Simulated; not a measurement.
# Al2O2F: the cost of one run

Method: DFT PBE+D3(BJ), scalar-relativistic, plane waves, PAW.

6 further runs of the same task are left out: 1 that didn't finish, 5 set aside as unsound or not needed.

## 1. The structure to begin with

Symmetry: P-6m2, No. 187, hexagonal system. The conventional cell has a = 2.951 Å, b = 2.951 Å, c = 34.000 Å, α = 90.00°, β = 90.00°, γ = 120.00°. Al (site symmetry 3m) is surrounded by 3 O at 1.83 Å. O (site symmetry 3m) has 3 Al at 1.83 Å in its first shell of neighbours.

Structure file:

```cif
data_structure
_symmetry_space_group_name_H-M 'P-6m2'
_symmetry_Int_Tables_number 187
_cell_length_a 2.9513
_cell_length_b 2.9513
_cell_length_c 34.0000
_cell_angle_alpha 90.000
_cell_angle_beta 90.000
_cell_angle_gamma 120.000
_cell_volume 256.47
loop_
_atom_site_label
_atom_site_type_symbol
_atom_site_symmetry_multiplicity
_atom_site_Wyckoff_symbol
_atom_site_fract_x
_atom_site_fract_y
_atom_site_fract_z
_atom_site_occupancy
Al1 Al 2 g 0.00000 0.00000 0.53834 1
O1 O 2 h 0.33333 0.66667 0.55795 1
```

This sheet was relaxed beforehand with the same method; its gap on the mesh is 1.27 eV.

## 3. Setting up the map

Atoms count from 1 in the order of the input.

F is moved over the surface cell; relaxed at each place: the height of the adsorbate's atoms; substrate rigid; the origin of the map has the adsorbate above O3.

- position of F5 along the first surface vector, from above O3: 6 values from 0.000 to 0.833, periodic
- position of F5 along the second surface vector, from above O3: 6 values from 0.000 to 0.833, periodic

Relaxed at each point: the height of the adsorbate's atoms; substrate rigid. Points are written as (first, second).

The two vectors of the plane (Å): (2.951, 0.000, 0.000); (-1.476, 2.556, 0.000).

(The set-up runs are not shown.)

## 4. The run at (0/6, 0/6) of the map's two axes

input.yaml reads:

```yaml
crystal:
  lattice:
    - [2.9513112036, 0.0, 0.0]
    - [-1.4756556018, 2.5559104768, 0.0]
    - [0.0, 0.0, 19.4406266152]
  atoms:
    - { symbol: Al, position: [0.0, 0.0, 0.3741652444] }
    - { symbol: Al, position: [0.0, 0.0, 0.2400447218] }
    - { symbol: O, position: [0.3333333333, 0.6666666667, 0.4084552814] }
    - { symbol: O, position: [0.3333333333, 0.6666666667, 0.2057546847] }
    - { symbol: F, position: [0.3333333333, 0.6666666667, 0.4722392337], spin: 1.0 }
basis:
  ecutwfc: 420
kpoints:
  mp_grid: { grid: [9, 9, 1] }
hamiltonian:
  xc: pbe
  pseudopotentials: { kind: paw, paw: { folder: soft_1 } }
  dispersion: d3bj
scf:
  occupations: { method: gaussian, width: 0.05 }
output:
  forces: true
  eigenvalues: true
  populations: true
magnetization:
  spin_polarized: true
relax:
  adjacent_minimum: "off"
  f_tol: 0.025
  max_steps: 16
  constraints: [{ sites: [0, 1, 2, 3] }, { sites: [4], fix: xy }]
efield:
  axis: 3
  dipole_correction: true
  ramp_width: 0.04
```

Command:

```sh
> dft run input.yaml --threads 1 --pin off --max-ram 3072MiB --backend cpu --events-out ev --progress --plain --runs-dir out
```

Q: Estimate wall time and peak memory on 1 thread of Arm Neoverse V2, shared host.

About 74 s, with a peak of 0.37 GiB.
